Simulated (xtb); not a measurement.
# CH6BFO2Si (SMILES COB(F)O[SiH3]) at GFN1-xTB

What is the vertical singlet–triplet gap of CH6BFO2Si at GFN1-xTB? 

The results are computed with xtb 6.7.1.

20 further runs of the same task are left out: 1 that didn't finish, 19 set aside as unsound or not needed.

## (1) Starting point

CH6BFO2Si: 12 atoms, total charge 0, spin state singlet. SMILES: `COB(F)O[SiH3]`. Geometry: relaxed at PBE0-D4/def2-TZVP. This is one conformer, not always the lowest.

Bond lengths: C1–O2 1.414 Å, O2–B3 1.352 Å, B3–F4 1.334 Å, B3–O5 1.351 Å, O5–Si6 1.654 Å, C1–H7 1.091 Å, C1–H8 1.091 Å, C1–H9 1.091 Å, Si6–H10 1.484 Å, Si6–H11 1.481 Å, Si6–H12 1.484 Å. Some angles: C1–O2–B3 123.0°, O2–B3–F4 121.1°, O2–B3–O5 120.4°, F4–B3–O5 118.5°, B3–O5–Si6 130.3°, O2–C1–H7 111.7°, O2–C1–H8 108.8°, O2–C1–H9 108.8°, O5–Si6–H10 110.4°, O5–Si6–H11 106.4°.

## (2) Energy and forces at GFN1-xTB

The input, in.coord:

```
$coord angs
    -1.3792000    -1.4463000     0.9633000  C
    -0.4462000    -0.6271000     0.2857000  O
    -0.3645000     0.7093000     0.4758000  B
    -1.1771000     1.3349000     1.3287000  F
     0.5489000     1.4410000    -0.2001000  O
     1.6836000     0.9750000    -1.3100000  Si
    -2.0145000    -0.8655000     1.6343000  H
    -0.8355000    -2.1965000     1.5403000  H
    -2.0027000    -1.9536000     0.2249000  H
     2.6320000     0.0079000    -0.7037000  H
     2.4042000     2.2043000    -1.7134000  H
     1.0283000     0.3614000    -2.4917000  H
$end
```

On the command line:

```bash
$ xtb in.coord --uhf 0 --gfn 1 --grad | tee out.txt
```

Standard output:

```text
* xtb version 6.7.1
   ID    Z sym.   atoms
    1    6 C      1
    2    8 O      2, 5
    3    5 B      3
    4    9 F      4
    5   14 Si     6
    6    1 H      7-12

           -------------------------------------------------
          |                Calculation Setup                |
           -------------------------------------------------

          program call               : xtb in.coord --uhf 0 --gfn 1 --grad
          coordinate file            : in.coord
          omp threads                :                     1

           -------------------------------------------------
          |                 G F N 1 - x T B                 |
           -------------------------------------------------

      * Hamiltonian:
        H0-scaling (s, p, d)           1.850000    2.250000    2.000000
        zeta-weighting                 0.000000
      * Dispersion:
        s8                             2.400000
        a1                             0.630000
        a2                             5.000000
        s9                             0.000000
      * Repulsion:
        kExp                           1.500000
        rExp                           1.000000
      * Coulomb:
        alpha                          2.000000
        third order                    atomic
        anisotropic                    false
      * Halogen bond correction:
        rad-scale                      1.300000
        damping                        0.440000

          ...................................................
          :                      SETUP                      :
          :.................................................:
          :  # basis functions                  42          :
          :  # atomic orbitals                  41          :
          :  # shells                           25          :
          :  # electrons                        36          :
          :  # halogen bonds                     0          :
          :  max. iterations                   250          :
          :  Hamiltonian                  GFN1-xTB          :
          :  restarted?                      false          :
          :  GBSA solvation                  false          :
          :  PC potential                    false          :
          :  electronic temp.          300.0000000     K    :
          :  accuracy                    1.0000000          :
          :  -> integral cutoff          0.2500000E+02      :
          :  -> integral neglect         0.1000000E-07      :
          :  -> SCF convergence          0.1000000E-05 Eh   :
          :  -> wf. convergence          0.2000000E-04 e    :
          :  Broyden damping             0.4000000          :
          :  net charge                          0          :
          :  unpaired electrons                  0          :
          ...................................................

 iter      E             dE          RMSdq      gap      omega  full diag
   1    -23.3686820 -0.233687E+02  0.781E+00    7.93       0.0  T
   2    -23.5231227 -0.154441E+00  0.426E+00    7.71       1.0  T
   3    -23.5258138 -0.269111E-02  0.145E+00    6.95       1.0  T
   4    -23.5259997 -0.185940E-03  0.510E-01    7.45       1.0  T
   5    -23.5288432 -0.284350E-02  0.255E-01    7.12       1.0  T
   6    -23.5297227 -0.879422E-03  0.120E-02    7.28       2.4  T
   7    -23.5297246 -0.189927E-05  0.117E-03    7.29      24.7  T
   8    -23.5297246 -0.593170E-08  0.643E-04    7.29      44.9  T
   9    -23.5297246 -0.273041E-08  0.264E-04    7.29     109.2  T
  10    -23.5297246 -0.638639E-09  0.321E-05    7.29     898.5  T
  11    -23.5297246  0.394351E-11  0.255E-05    7.29    1132.8  T

   *** convergence criteria satisfied after 11 iterations ***

         #    Occupation            Energy/Eh            Energy/eV
      -------------------------------------------------------------
         1        2.0000           -0.8416688             -22.9030
       ...           ...                  ...                  ...
        12        2.0000           -0.5368664             -14.6089
        13        2.0000           -0.5360451             -14.5865
        14        2.0000           -0.5206554             -14.1678
        15        2.0000           -0.4988165             -13.5735
        16        2.0000           -0.4900671             -13.3354
        17        2.0000           -0.4536541             -12.3446
        18        2.0000           -0.4527647             -12.3204 (HOMO)
        19                         -0.1849956              -5.0340 (LUMO)
        20                         -0.1794024              -4.8818
        21                         -0.1523034              -4.1444
        22                         -0.1439684              -3.9176
        23                         -0.1326614              -3.6099
       ...                                ...                  ...
        41                          1.3159655              35.8092
      -------------------------------------------------------------
                  HL-Gap            0.2677691 Eh            7.2864 eV
             Fermi-level           -0.3188801 Eh           -8.6772 eV

 SCC (total)                   0 d,  0 h,  0 min,  0.015 sec
 SCC setup                      ...        0 min,  0.000 sec (  0.841%)
 Dispersion                     ...        0 min,  0.000 sec (  0.414%)
 classical contributions        ...        0 min,  0.000 sec (  0.096%)
 integral evaluation            ...        0 min,  0.003 sec ( 20.945%)
 iterations                     ...        0 min,  0.005 sec ( 34.344%)
 molecular gradient             ...        0 min,  0.006 sec ( 41.537%)
 printout                       ...        0 min,  0.000 sec (  1.716%)

         :::::::::::::::::::::::::::::::::::::::::::::::::::::
         ::                     SUMMARY                     ::
         :::::::::::::::::::::::::::::::::::::::::::::::::::::
         :: total energy             -23.380692425238 Eh    ::
         :: gradient norm              0.035039865036 Eh/a0 ::
         :: HOMO-LUMO gap              7.286367096373 eV    ::
         ::.................................................::
         :: SCC energy               -23.529724562933 Eh    ::
         :: -> electrostatic           0.087273275310 Eh    ::
         :: repulsion energy           0.152501810815 Eh    ::
         :: dispersion energy         -0.003469673120 Eh    ::
         :: halogen bond corr.         0.000000000000 Eh    ::
         :: add. restraining           0.000000000000 Eh    ::
         :: total charge              -0.000000000000 e     ::
         :::::::::::::::::::::::::::::::::::::::::::::::::::::

           -------------------------------------------------
          |                Property Printout                |
           -------------------------------------------------

    * Orbital Energies and Occupations

         #    Occupation            Energy/Eh            Energy/eV
      -------------------------------------------------------------
         1        2.0000           -0.8416688             -22.9030
       ...           ...                  ...                  ...
         6        2.0000           -0.6258792             -17.0310
         7        2.0000           -0.6124891             -16.6667
         8        2.0000           -0.6026781             -16.3997
         9        2.0000           -0.5760439             -15.6750
        10        2.0000           -0.5712352             -15.5441
        11        2.0000           -0.5548168             -15.0973
        12        2.0000           -0.5368664             -14.6089
        13        2.0000           -0.5360451             -14.5865
        14        2.0000           -0.5206554             -14.1678
        15        2.0000           -0.4988165             -13.5735
        16        2.0000           -0.4900671             -13.3354
        17        2.0000           -0.4536541             -12.3446
        18        2.0000           -0.4527647             -12.3204 (HOMO)
        19                         -0.1849956              -5.0340 (LUMO)
        20                         -0.1794024              -4.8818
        21                         -0.1523034              -4.1444
        22                         -0.1439684              -3.9176
        23                         -0.1326614              -3.6099
        24                         -0.0830839              -2.2608
        25                         -0.0774462              -2.1074
        26                         -0.0472298              -1.2852
        27                         -0.0468778              -1.2756
        28                         -0.0346395              -0.9426
        29                          0.0183627               0.4997
       ...                                ...                  ...
        41                          1.3159655              35.8092
      -------------------------------------------------------------
                  HL-Gap            0.2677691 Eh            7.2864 eV
             Fermi-level           -0.3188801 Eh           -8.6772 eV

  Mulliken/CM5 charges         n(s)   n(p)   n(d)
     1      0.17346  0.06056   0.968  2.858  0.000
     2     -0.45598 -0.48213   1.659  4.797  0.000
     3      0.75161  0.61952   0.714  1.535  0.000
     4     -0.32067 -0.26867   1.799  5.522  0.000
     5     -0.42101 -0.40252   1.635  4.786  0.000
     6      0.38614  0.15165   1.207  1.703  0.704
     7      0.03507  0.09850   0.965  0.000  0.000
     8      0.03200  0.09196   0.968  0.000  0.000
     9      0.03205  0.09201   0.968  0.000  0.000
    10     -0.07179  0.01207   1.072  0.000  0.000
    11     -0.06909  0.01500   1.069  0.000  0.000
    12     -0.07178  0.01207   1.072  0.000  0.000

Wiberg/Mayer (AO) data.
largest (>0.10) Wiberg bond orders for each atom

 ---------------------------------------------------------------------------
     #   Z sym  total        # sym  WBO       # sym  WBO       # sym  WBO
 ---------------------------------------------------------------------------
     1   6      3.900 --     9      0.984     8      0.984     7      0.983
                             2      0.926
     2   8      2.207 --     3      1.124     1      0.926
     3   5      3.194 --     2      1.124     5      1.030     4      0.966
     4   9      1.079 --     3      0.966
     5   8      2.421 --     6      1.284     3      1.030
     6  14      4.203 --     5      1.284    11      0.940    12      0.940
                            10      0.940
     7   1      1.009 --     1      0.983
     8   1      1.013 --     1      0.984
     9   1      1.013 --     1      0.984
    10   1      0.990 --     6      0.940
    11   1      0.991 --     6      0.940
    12   1      0.990 --     6      0.940
 ---------------------------------------------------------------------------

Topologies differ in total number of bonds
Writing topology from bond orders to xtbtopo.mol

 dipole moment from electron density (au)
     X       Y       Z
  -0.4007  -0.7922   0.2044  total (Debye):    2.315

           -------------------------------------------------
          | TOTAL ENERGY              -23.380692425238 Eh   |
          | GRADIENT NORM               0.035039865036 Eh/α |
          | HOMO-LUMO GAP               7.286367096373 eV   |
           -------------------------------------------------

------------------------------------------------------------------------
------------------------------------------------------------------------
 total:
 * wall-time:     0 d,  0 h,  0 min,  0.025 sec
 *  cpu-time:     0 d,  0 h,  0 min,  0.024 sec
 * ratio c/w:     0.959 speedup
 SCF:
 * wall-time:     0 d,  0 h,  0 min,  0.015 sec
 *  cpu-time:     0 d,  0 h,  0 min,  0.015 sec
 * ratio c/w:     0.999 speedup
```

Standard error:

```text
normal termination of xtb
```

Wall time 0.049 s (1 thread of Arm Neoverse N1, shared host).

(Part 1 of 2 ends here.)
